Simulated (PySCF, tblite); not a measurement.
# C₅H₁₂BBrO: geometry, infrared bands and NMR shifts

Wanted: the infrared bands and NMR shifts of C₅H₁₂BBrO (`COCB(C)CCBr`), by calculation.

Computed with tblite 0.8.0 and PySCF 2.14.0, with density-fitted response routines of our own, on a single molecule in the gas phase. Atoms are numbered from 0 throughout.

## (1) The starting structure

20 atoms, charge 0, multiplicity 1; geometry from: force field or distance geometry start.

Bonds of the start (Å): C0–O1 1.39, O1–C2 1.37, C2–B3 1.61, B3–C4 1.60, B3–C5 1.62, C5–C6 1.50, C6–Br7 1.91, C0–H8 1.11, C0–H9 1.10, C0–H10 1.10, C2–H11 1.10, C2–H12 1.10, C4–H13 1.13, C4–H14 1.11, C4–H15 1.09, C5–H16 1.11, C5–H17 1.11, C6–H18 1.12, C6–H19 1.11.

## (2) Optimising the geometry with GFN2-xTB

Job settings and geometry (Å):

```
{"job": {"kind": "relax", "xc": "GFN2-xTB", "basis": "xTB"}, "charge": 0, "multiplicity": 1}
C      2.760400    -1.008400    -0.180200
O      1.565400    -0.407500     0.180300
C      0.809500     0.041100    -0.876800
B     -0.541200     0.717100    -0.306500
C     -0.276100     2.183200     0.286100
C     -1.536200    -0.160000     0.617900
C     -2.324300    -1.136200    -0.202900
Br    -3.415400    -0.298400    -1.532500
H      2.500400    -1.874800    -0.817900
H      3.350400    -1.367400     0.680500
H      3.382000    -0.351600    -0.811200
H      0.586600    -0.725400    -1.637900
H      1.399000     0.843900    -1.353900
H      0.285800     2.725800    -0.525500
H      0.453400     2.011500     1.103900
H     -1.199100     2.675600     0.599700
H     -2.205100     0.503800     1.208000
H     -0.971900    -0.748400     1.367500
H     -2.953900    -1.733100     0.501800
H     -1.674900    -1.880200    -0.713100
```

Run with:

```bash
$ OMP_NUM_THREADS=1 python probes_run.py task.json out
```

The driver reads the jobs from task.json and runs them one after another.

The program printed:

```text
step      E/eV     max force
  0    -711.52607    2.923
  1    -711.85801    1.999
  2    -712.01642    1.041
  3    -712.08580    0.602
  4    -712.12245    0.396
  5    -712.14345    0.394
  6    -712.15810    0.333
  7    -712.17224    0.297
  8    -712.18391    0.266
  9    -712.19331    0.248
 10    -712.20124    0.196
 11    -712.20840    0.204
 12    -712.21554    0.203
 13    -712.22241    0.180
 14    -712.22805    0.200
 15    -712.23249    0.162
 16    -712.23657    0.166
 17    -712.24071    0.201
 18    -712.24431    0.155
 19    -712.24687    0.110
 20    -712.24868    0.085
 21    -712.25044    0.096
 22    -712.25264    0.151
 23    -712.25515    0.159
 24    -712.25747    0.112
 25    -712.25948    0.112
 26    -712.26152    0.109
 27    -712.26383    0.138
 28    -712.26621    0.110
 29    -712.26820    0.113
 30    -712.26967    0.104
 31    -712.27084    0.101
 32    -712.27184    0.090
 33    -712.27260    0.070
 34    -712.27318    0.058
 35    -712.27374    0.074
 36    -712.27446    0.089
 37    -712.27534    0.084
 38    -712.27628    0.065
 39    -712.27725    0.076
 40    -712.27835    0.096
 41    -712.27957    0.095
 42    -712.28060    0.066
 43    -712.28126    0.069
 44    -712.28182    0.068
 45    -712.28259    0.079
 46    -712.28367    0.086
 47    -712.28482    0.077
 48    -712.28575    0.060
 49    -712.28649    0.056
 50    -712.28733    0.072
 51    -712.28839    0.087
 52    -712.28935    0.067
 53    -712.29008    0.067
 54    -712.29081    0.070
 55    -712.29177    0.090
 56    -712.29298    0.105
 57    -712.29421    0.080
 58    -712.29532    0.082
 59    -712.29648    0.122
 60    -712.29811    0.138
 61    -712.30032    0.153
 62    -712.30373    0.112
 63    -712.30578    0.098
 64    -712.30770    0.099
 65    -712.30891    0.090
 66    -712.31013    0.079
 67    -712.31135    0.066
 68    -712.31262    0.081
 69    -712.31424    0.094
 70    -712.31635    0.087
 71    -712.31829    0.113
 72    -712.32021    0.151
 73    -712.32223    0.116
 74    -712.32509    0.086
 75    -712.32697    0.084
 76    -712.32856    0.088
 77    -712.33039    0.089
 78    -712.33246    0.100
 79    -712.33512    0.114
 80    -712.33757    0.154
 81    -712.34078    0.127
 82    -712.34434    0.140
 83    -712.35092    0.161
 84    -712.35703    0.186
 85    -712.36455    0.193
 86    -712.36854    0.319
 87    -712.37195    0.228
 88    -712.37712    0.130
 89    -712.38045    0.116
 90    -712.38487    0.128
 91    -712.38685    0.117
 92    -712.38995    0.143
 93    -712.39270    0.147
 94    -712.39559    0.128
 95    -712.39858    0.148
 96    -712.40166    0.154
 97    -712.40510    0.164
 98    -712.40892    0.190
 99    -712.41314    0.185
100    -712.41721    0.192
101    -712.42111    0.170
102    -712.42422    0.167
103    -712.42731    0.147
104    -712.42970    0.128
105    -712.43195    0.104
106    -712.43362    0.152
107    -712.43536    0.107
108    -712.43686    0.089
109    -712.43810    0.077
110    -712.43890    0.078
111    -712.44008    0.088
112    -712.44139    0.067
113    -712.44228    0.059
114    -712.44284    0.058
115    -712.44357    0.053
116    -712.44455    0.058
117    -712.44546    0.049
118    -712.44608    0.059
119    -712.44644    0.045
120    -712.44669    0.039
121    -712.44690    0.032
122    -712.44708    0.038
123    -712.44726    0.043
124    -712.44753    0.038
125    -712.44785    0.032
126    -712.44829    0.039
127    -712.44866    0.035
128    -712.44897    0.042
129    -712.44927    0.047
130    -712.44965    0.048
131    -712.45015    0.046
132    -712.45067    0.045
133    -712.45113    0.055
134    -712.45154    0.052
135    -712.45190    0.048
136    -712.45229    0.041
137    -712.45268    0.044
138    -712.45306    0.041
139    -712.45345    0.047
140    -712.45395    0.045
141    -712.45451    0.045
142    -712.45505    0.050
143    -712.45550    0.039
144    -712.45585    0.048
145    -712.45615    0.047
146    -712.45646    0.041
147    -712.45679    0.033
148    -712.45705    0.034
149    -712.45729    0.032
150    -712.45756    0.041
151    -712.45791    0.052
152    -712.45839    0.051
153    -712.45896    0.052
154    -712.45950    0.044
155    -712.45993    0.061
156    -712.46037    0.043
157    -712.46089    0.044
158    -712.46168    0.047
159    -712.46208    0.036
160    -712.46238    0.031
161    -712.46257    0.030
162    -712.46276    0.029
163    -712.46294    0.029
164    -712.46308    0.030
165    -712.46322    0.028
166    -712.46341    0.031
167    -712.46372    0.036
168    -712.46400    0.041
169    -712.46427    0.036
170    -712.46453    0.042
171    -712.46477    0.042
172    -712.46494    0.060
173    -712.46524    0.036
174    -712.46560    0.032
175    -712.46593    0.043
176    -712.46627    0.051
177    -712.46665    0.055
178    -712.46685    0.123
179    -712.46769    0.062
180    -712.46836    0.071
181    -712.46108    0.481
182    -712.46918    0.053
183    -712.46962    0.048
184    -712.45577    0.616
185    -712.47024    0.054
186    -712.47073    0.049
187    -712.45844    0.603
188    -712.47150    0.046
189    -712.47213    0.040
190    -712.45788    0.653
191    -712.47297    0.038
192    -712.47365    0.034
193    -712.45711    0.701
194    -712.47456    0.035
195    -712.47526    0.037
196    -712.45611    0.709
197    -712.47620    0.035
198    -712.47687    0.032
199    -712.47213    0.394
200    -712.47803    0.042
201    -712.47861    0.043
202    -712.47896    0.144
203    -712.47952    0.057
204    -712.47976    0.047
205    -712.48039    0.043
206    -712.48051    0.035
207    -712.48059    0.024
208    -712.48072    0.019
209    -712.48081    0.019
210    -712.48096    0.024
211    -712.48110    0.029
212    -712.48128    0.029
213    -712.48150    0.027
214    -712.48182    0.041
215    -712.48217    0.040
216    -712.48243    0.041
217    -712.48262    0.024
218    -712.48278    0.028
219    -712.48294    0.027
220    -712.48310    0.027
221    -712.48322    0.026
222    -712.48330    0.017
223    -712.48335    0.014
224    -712.48338    0.012
225    -712.48341    0.010
```

The steps of the relaxation: (not every step is listed)

```csv
step,energy from step 0 (eV),largest force (eV/Å)
0,0.0000,2.9230
1,-0.3319,1.9991
2,-0.4904,1.0406
3,-0.5597,0.6023
4,-0.5964,0.3962
5,-0.6174,0.3936
6,-0.6320,0.3333
7,-0.6462,0.2972
8,-0.6578,0.2661
29,-0.7421,0.1133
50,-0.7613,0.0720
71,-0.7922,0.1129
92,-0.8639,0.1429
113,-0.9162,0.0592
134,-0.9255,0.0517
155,-0.9339,0.0607
176,-0.9402,0.0508
197,-0.9501,0.0348
218,-0.9567,0.0282
220,-0.9570,0.0269
221,-0.9571,0.0257
222,-0.9572,0.0167
223,-0.9573,0.0144
224,-0.9573,0.0121
225,-0.9573,0.0102
```

Close pairs (by a distance rule), those that changed most:

```csv
bond,before (Å),after (Å),change (Å)
O1–C2,1.375,1.422,+0.047
C6–Br7,1.913,1.955,+0.042
C4–H13,1.126,1.087,-0.039
B3–C4,1.603,1.569,-0.034
C2–B3,1.614,1.584,-0.030
C6–H18,1.118,1.090,-0.028
B3–C5,1.617,1.590,-0.027
C6–H19,1.112,1.087,-0.024
```

The final coordinates are the input of the step that follows.

## (3) Vibrational analysis with GFN2-xTB

Job settings and geometry (Å):

```
{"job": {"kind": "ir", "xc": "GFN2-xTB", "basis": "xTB"}, "charge": 0, "multiplicity": 1}
C      2.413374    -1.569144    -0.682765
O      1.242045    -1.063040    -0.103022
C      0.994929     0.295244    -0.441722
B     -0.334198     0.899275     0.172830
C     -0.657377     2.418907    -0.049049
C     -1.357683    -0.029781     0.957724
C     -1.782430    -1.236494     0.132547
Br    -2.606911    -0.670858    -1.547958
H      2.358416    -1.544536    -1.779340
H      2.511256    -2.601022    -0.349149
H      3.295475    -0.997925    -0.364859
H      0.952163     0.392731    -1.541825
H      1.862663     0.905370    -0.136158
H      0.133366     2.984833    -0.535004
H     -0.900353     2.916230     0.889160
H     -1.552256     2.510514    -0.666117
H     -2.248969     0.512573     1.283604
H     -0.874550    -0.425612     1.856537
H     -2.531955    -1.845908     0.636950
H     -0.922153    -1.840679    -0.145116
```

The program printed:

```text
mode    cm-1     km/mol
  1      23.9      2.05
  2      52.1      3.28
  3      71.0      5.45
  4      93.2      5.00
  5     117.1      2.25
  6     133.2      5.08
  7     205.1      3.85
  8     233.9      5.53
  9     261.2      0.22
 10     265.3      3.92
 11     347.1      5.04
 12     406.8      3.56
 13     450.3      2.72
 14     550.8     17.60
 15     679.2      0.11
 16     700.1      1.88
 17     756.1      3.92
 18     850.8     18.45
 19     875.4    141.22
 20     919.5      9.68
 21     978.2     33.84
 22    1034.6      2.45
 23    1083.6    104.77
 24    1104.1     54.18
 25    1119.7     48.16
 26    1137.2      4.31
 27    1145.1     62.19
 28    1171.6     14.46
 29    1175.1     79.02
 30    1206.0     42.83
 31    1261.3     48.01
 32    1307.3      6.13
 33    1325.2     22.36
 34    1383.4     48.01
 35    1411.1      3.67
 36    1429.7      6.35
 37    1455.5     20.82
 38    1463.7      8.96
 39    1472.6      4.20
 40    1478.1      0.68
 41    1486.3      0.67
 42    1494.5      2.56
 43    2794.2     64.80
 44    2839.4     38.50
 45    2884.8     60.66
 46    2910.1     63.47
 47    2952.8     19.95
 48    2973.9     20.63
 49    2985.7     20.95
 50    2996.5     21.97
 51    3018.4     15.65
 52    3020.6     26.44
 53    3026.1      0.67
 54    3041.7     30.82
```

The strongest bands and the atoms that carry them (share of the mass-weighted mode):

```csv
cm⁻¹,km/mol,atoms
875,141.2,"B3 23 %, H15 15 %, C5 10 %"
1084,104.8,"H19 20 %, B3 14 %, H16 12 %, O1 12 %"
1104,54.2,"O1 40 %, C0 21 %, C2 12 %"
1145,62.2,"H18 33 %, H17 17 %, C5 17 %"
1175,79.0,"B3 37 %, H19 13 %"
2794,64.8,"H11 57 %, H12 35 %"
2885,60.7,"H8 49 %, H10 42 %"
2910,63.5,"H10 51 %, H8 45 %"
```

## (4) NMR shieldings: PBE0/pcSseg-1

Same as in step 3 but for these lines:

```diff
@@ -1,2 +1,2 @@
-{"job": {"kind": "ir", "xc": "GFN2-xTB", "basis": "xTB"}, "charge": 0, "multiplicity": 1}
+{"job": {"kind": "nmr", "xc": "PBE0", "basis": "pcSseg-1"}, "charge": 0, "multiplicity": 1}
 C      2.413374    -1.569144    -0.682765
```

Method: GIAO PBE0/pcSseg-1 NMR shielding, non-relativistic, gas phase.

The program printed:

```text
coarse grid: 73256 points
cycle   1  E = -2870.9217158399  dE = -5.498e-01  |g| = 9.104e-01  |ddm| = 3.850e+00
cycle   2  E = -2870.8688208946  dE =  5.289e-02  |g| = 8.944e-01  |ddm| = 1.307e+00
cycle   3  E = -2871.0020693332  dE = -1.332e-01  |g| = 2.522e-01  |ddm| = 9.689e-01
cycle   4  E = -2871.0123447037  dE = -1.028e-02  |g| = 5.455e-02  |ddm| = 1.893e-01
cycle   5  E = -2871.0129071476  dE = -5.624e-04  |g| = 1.201e-02  |ddm| = 4.739e-02
cycle   6  E = -2871.0129397409  dE = -3.259e-05  |g| = 2.153e-03  |ddm| = 1.140e-02
cycle   7  E = -2871.0129403834  dE = -6.425e-07  |g| = 9.240e-04  |ddm| = 2.356e-03
final grid: 156000 points
cycle   8  E = -2871.0129217399  dE =  1.618e-07  |g| = 1.340e-03  |ddm| = 2.807e-03
cycle   9  E = -2871.0129212364  dE =  5.035e-07  |g| = 1.974e-03  |ddm| = 2.957e-03
cycle  10  E = -2871.0129221765  dE = -9.401e-07  |g| = 1.039e-04  |ddm| = 1.739e-03
cycle  11  E = -2871.0129221791  dE = -2.594e-09  |g| = 1.073e-05  |ddm| = 8.876e-05
cycle  12  E = -2871.0129221791  dE = -2.547e-11  |g| = 4.490e-06  |ddm| = 1.495e-05
converged SCF energy = -2871.0129221791

GIAO shielding tensors (ppm)
atom      isotropic    diamagn.    paramagn.     s11        s22        s33       span
  0 C      123.409     242.711    -119.301     92.777     94.297    183.154     90.377
  1 O      322.638     399.023     -76.385    305.739    320.883    341.293     35.554
  2 C      105.321     252.007    -146.687     72.349     82.923    160.689     88.340
  3 B       12.457     185.711    -173.253    -43.591    -37.155    118.118    161.708
  4 C      172.456     252.837     -80.381    146.828    181.671    188.869     42.041
  5 C      152.663     251.157     -98.494    133.018    147.825    177.145     44.128
  6 C      143.795     246.121    -102.325    115.950    142.658    172.778     56.827
  7 Br    2320.116    3124.133    -804.017   1847.564   2134.828   2977.956   1130.392
  8 H       28.364      28.617      -0.253     24.449     26.424     34.219      9.770
  9 H       27.790      28.415      -0.625     23.575     25.325     34.471     10.896
 10 H       28.449      28.366       0.083     24.767     25.826     34.754      9.987
 11 H       27.633      32.056      -4.423     25.117     26.464     31.319      6.201
 12 H       27.811      32.231      -4.421     23.537     26.861     33.034      9.497
 13 H       30.915      30.785       0.130     26.845     29.864     36.036      9.191
 14 H       30.804      29.580       1.224     26.616     29.199     36.598      9.982
 15 H       30.662      29.700       0.962     26.874     29.897     35.215      8.341
 16 H       29.542      31.450      -1.908     26.748     28.118     33.762      7.014
 17 H       29.880      31.599      -1.719     25.244     27.898     36.497     11.253
 18 H       28.036      28.762      -0.727     21.402     27.179     35.526     14.124
 19 H       26.771      30.607      -3.836     22.112     24.056     34.145     12.033
```

Wall time 89 s (1 thread of Arm Neoverse N1, shared host); peak memory 0.93 GiB.

The references, computed at this level on geometries of the same kind, shield at (ppm): ¹H TMS 31.72, ¹³C TMS 186.9, ¹⁷O H2O 336.1, ¹¹B BF3·OEt2 100.1, ⁷⁹Br HBr 2622. Their shielding less the atom's gives the shift. The references are single molecules in the gas phase, so shifts against H2O, NH3, PH3, H3PO4 or CFCl3 are not on the usual liquid scales and can be off by tens of ppm. Atoms listed in one row are averaged.

```csv
atoms,environment,σ (ppm),δ (ppm),δ scaled to CDCl3
C2,sp3 CH2 bonded to B and O,105.3,81.6,77.7
C0,methyl carbon bonded to O,123.4,63.5,60.1
C6,sp3 CH2 bonded to Br,143.8,43.1,25.3
C5,sp3 CH2 bonded to B,152.7,34.3,31.5
C4,methyl carbon bonded to B,172.5,14.5,12.2
"H18, H19",hydrogen on an sp3 CH2 bonded to Br,27.40,4.31,4.17
"H11, H12",hydrogen on an sp3 CH2 bonded to B and O,27.72,3.99,3.87
"H8, H9, H10",hydrogen on a methyl carbon bonded to O,28.20,3.52,3.42
"H16, H17",hydrogen on an sp3 CH2 bonded to B,29.71,2.01,2.00
"H13, H14, H15",hydrogen on a methyl carbon bonded to B,30.79,0.92,0.98
O1,ether oxygen,322.6,13.4,–
B3,boron bonded to 3 C,12.5,87.6,–
Br7,bromine bonded to C,2320,302,–
```

The scaled column applies a straight-line fit of computed shieldings to shifts measured in CDCl3, with any fitted terms for Cl, Br or S neighbours (root-mean-square error 0.16 ppm for H, 1.9 ppm for C).

Charges from the same density, by scheme (e):

```csv
atoms,Mulliken,IAO,Hirshfeld,ESP fit
C0,-0.02,-0.20,-0.04,-0.26
O1,-0.54,-0.39,-0.13,-0.26
C2,-0.15,-0.20,-0.07,0.01
B3,0.50,0.35,0.20,0.39
C4,-0.51,-0.58,-0.20,-0.61
C5,-0.40,-0.40,-0.15,-0.13
C6,-0.21,-0.27,-0.04,-0.45
Br7,-0.22,-0.10,-0.06,-0.12
```

Mayer bond orders: C0–O1 0.94, O1–C2 0.87, C2–B3 1.01, B3–C4 1.06, B3–C5 0.97, C5–C6 1.05, C6–Br7 0.98.

## (5) Summary of results

| quantity | value |
| --- | --- |
| strongest single infrared mode (GFN2-xTB) | 875 cm⁻¹, 141 km/mol |
| zero-point energy (GFN2-xTB) | 102.3 kcal/mol |
| ¹³C shifts against TMS (PBE0/pcSseg-1) | 81.6, 63.5, 43.1, 34.3, 14.5 ppm |
| ¹H shifts against TMS (PBE0/pcSseg-1, means over atoms taken as alike) | 4.31, 3.99, 3.52, 2.01, 0.92 ppm |
| ¹⁷O shifts against H2O (PBE0/pcSseg-1) | 13.4 ppm |
| ¹¹B shifts against BF3·OEt2 (PBE0/pcSseg-1) | 87.6 ppm |
| ⁷⁹Br shifts against HBr (PBE0/pcSseg-1) | 302 ppm |

In words: The optimisation took 225 steps and gained 0.957 eV; among the close pairs (by a distance rule), O1–C2 changed most, from 1.375 to 1.422 Å. No mode is imaginary among the 54: a minimum at this level. The strongest single mode, at 875 cm⁻¹, is spread over many atoms; the largest shares are those of B3, H15. Unscaled tight-binding wavenumbers are off by several per cent, some by more. Its intensities can rank the bands wrongly. C6 stands next to heavy halogen, whose spin-orbit shielding this run leaves out, so the computed shift lies too far downfield, most of all for carbon beside Br or I. The most deshielded carbon is C2 (sp3 CH2 bonded to B and O), at 81.6 ppm: pulled downfield by the heteroatom. H18, H19 (mean) (hydrogen on an sp3 CH2 bonded to Br) lies farthest downfield among hydrogen, at 4.31 ppm; its carbon carries Br, an electronegative neighbour. At PBE0/pcSseg-1: Shielding is most anisotropic at Br7 (span 1130 ppm, paramagnetic term -804 ppm). Spin-orbit coupling is left out, which matters for shieldings and couplings at and beside the heavy atoms.
